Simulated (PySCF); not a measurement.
# One shape, several levels: AlGeH3Cl2 (SMILES [Cl][Al]([Cl])[GeH3])

We compute a comparison of 6 runs (HF/STO-3G, BLYP/cc-pVDZ, M06-L/cc-pVDZ, PBE0/cc-pVDZ, wB97M-V/cc-pVDZ, SCS-MP2/cc-pVDZ) of AlGeH3Cl2. Input form: a Python script.

Program for the calculation: PySCF 2.14.0.

2 further runs of the same task are left out: 2 set aside as unsound or not needed.

### 1 The system as given

AlGeH3Cl2: 7 atoms, total charge 0, spin state singlet. SMILES: `[Cl][Al]([Cl])[GeH3]`. Geometry: relaxed at PBE0-D4/def2-TZVP.

Bond lengths: Cl1–Al2 2.090 Å, Al2–Cl3 2.090 Å, Al2–Ge4 2.455 Å, Ge4–H5 1.538 Å, Ge4–H6 1.538 Å, Ge4–H7 1.536 Å. Angles: Cl1–Al2–Cl3 117.0°, Cl1–Al2–Ge4 120.8°, Cl3–Al2–Ge4 122.2°, Al2–Ge4–H5 110.1°, Al2–Ge4–H6 110.1°, Al2–Ge4–H7 111.5°, H5–Ge4–H6 107.8°, H5–Ge4–H7 108.6°, H6–Ge4–H7 108.6°.

### 2 The energy at HF/STO-3G (run 1)

File calc.py:

```python
# [Cl][Al]([Cl])[GeH3]
from pyscf import gto, scf

mol = gto.Mole()
mol.atom = '''
Cl  -0.424100  -2.652100   1.313100
Al   0.619800  -0.950500   0.693500
Cl   2.634800  -0.825400   1.232600
Ge  -0.498400   0.806000  -0.607300
H   -1.057800   0.219800  -1.914600
H   -1.678600   1.383800   0.192100
H    0.465500   1.950200  -0.955200
'''
mol.basis = 'sto-3g'
mol.spin = 0
mol.max_memory = 1860
mol.verbose = 3
mol.build()

calc0 = scf.RHF(mol)
calc0.conv_tol = 1e-10
calc0.kernel()
if not calc0.converged:
    calc0 = calc0.newton().run(calc0.mo_coeff, calc0.mo_occ)

e_final = calc0.e_tot
print('Final energy', e_final)
```

Run with:

```sh
OMP_NUM_THREADS=1 python calc.py
```

The log of the run:

```text
converged SCF energy = -3201.89564398301
Final energy -3201.895643983006
```

Wall time 0.99 s (1 thread of Arm Neoverse V1, shared host); peak memory 0.1 GiB.

### 3 A single-point energy at BLYP/cc-pVDZ (run 2)

File job.py:

```python
from pyscf import gto, dft

molecule = gto.Mole()
molecule.atom = '''
Cl    -0.801433    -5.011743     2.481399
Al     1.171252    -1.796185     1.310525
Cl     4.979050    -1.559780     2.329276
Ge    -0.941840     1.523119    -1.147631
H     -1.998952     0.415362    -3.618070
H     -3.172094     2.615003     0.363016
H      0.879668     3.685344    -1.805066
'''
molecule.verbose = 3
molecule.charge = 0
molecule.basis = 'cc-pvdz'
molecule.unit = 'bohr'
molecule.max_memory = 1860
molecule.build()

mf = dft.RKS(molecule)
mf.xc = 'blyp'
mf.grids.level = 5
mf.conv_tol = 1e-10
mf.kernel()
if not mf.converged:
    mf = mf.newton().run(mf.mo_coeff, mf.mo_occ)

etot = mf.e_tot
print('E(%s) = %.9f' % ('BLYP', etot))
```

Run with:

```sh
OMP_NUM_THREADS=1 python job.py
```

The log of the run:

```text
converged SCF energy = -3241.78159652373
E(BLYP) = -3241.781596524
```

Run time: 26 s. Hardware: 1 thread of Arm Neoverse V1, shared host; peak memory 0.51 GiB.

Runs 3 to 5 aren't shown in full; the table further down has their settings and results.

### 4 The energy at SCS-MP2/cc-pVDZ (run 6)

File job.py:

```python
# [Cl][Al]([Cl])[GeH3]
from pyscf import gto, mp

system = gto.M(
    atom='''
Cl      -0.424100      -2.652100       1.313100
Al       0.619800      -0.950500       0.693500
Cl       2.634800      -0.825400       1.232600
Ge      -0.498400       0.806000      -0.607300
H       -1.057800       0.219800      -1.914600
H       -1.678600       1.383800       0.192100
H        0.465500       1.950200      -0.955200
''',
    verbose=3,
    max_memory=1860,
    spin=0,
    charge=0,
    basis='cc-pvdz',
)

calc0 = system.RHF()
calc0.conv_tol = 1e-10
calc0.kernel()
if not calc0.converged:
    calc0 = calc0.newton().run(calc0.mo_coeff, calc0.mo_occ)

pt = mp.MP2(calc0, frozen=24).run()
energy = calc0.e_tot + 1.2 * pt.e_corr_os + pt.e_corr_ss / 3
print('Final energy', energy)
```

Run with:

```sh
OMP_NUM_THREADS=1 python job.py
```

The log of the run:

```text
converged SCF energy = -3238.15772778368
E(RMP2) = -3238.59989682073  E_corr = -0.442169037048052
E(SCS-RMP2) = -3238.59321787217  E_corr = -0.435490088486319
Final energy -3238.593217872171
```

It took 3.6 s on 1 thread of Arm Neoverse V1, shared host; peak memory 0.24 GiB.

### 5 Overview of the runs

```
run            level  integration grid  nlc grid   energy (Eh)  dipole moment (D) of the reference  HOMO energy (eV)  LUMO energy (eV)  wall time
  1        HF/STO-3G                 –         –  -3201.895644                                2.93             -8.92              6.48     0.99 s
  2     BLYP/cc-pVDZ                 5         –  -3241.781597                                1.31             -6.91             -2.25       26 s
  3    M06-L/cc-pVDZ                 5         –  -3241.685772                                1.63             -7.40             -2.14       45 s
  4     PBE0/cc-pVDZ                 5         –  -3241.073511                                1.48             -8.25             -1.76       24 s
  5  wB97M-V/cc-pVDZ                 5         1  -3241.570151                                1.40            -10.21              0.01    1.9 min
  6  SCS-MP2/cc-pVDZ                 –         –  -3238.593218                                1.50            -10.82              1.07      3.6 s
```

### 6 Summary of results

| quantity | value |
| --- | --- |
| run 6: total energy | -3238.59322 Eh |
| run 6: dipole moment (Hartree–Fock density) | 1.50 D |
| run 6: HOMO energy (Hartree–Fock orbitals) | -10.82 eV |
| run 6: LUMO energy (Hartree–Fock orbitals) | 1.07 eV |
| run 6: HOMO–LUMO gap (Hartree–Fock orbitals) | 11.89 eV |
| run 6: correlation energy (24 core orbitals frozen) | -435.5 mEh |

Over runs 1, 2, 3, 4, 5 the dipole moment (its size) runs from 1.31 D (BLYP/cc-pVDZ) to 2.93 D (HF/STO-3G). The two ends differ in method and basis. Over runs 1, 2, 3, 4, 5 the HOMO–LUMO gap runs from 4.66 eV (BLYP/cc-pVDZ) to 15.39 eV (HF/STO-3G). Totals of different functionals can't be ranked against each other. In run 1 the basis is minimal, so the values are rough. All runs together took 3.6 min, the longest 1.9 min.
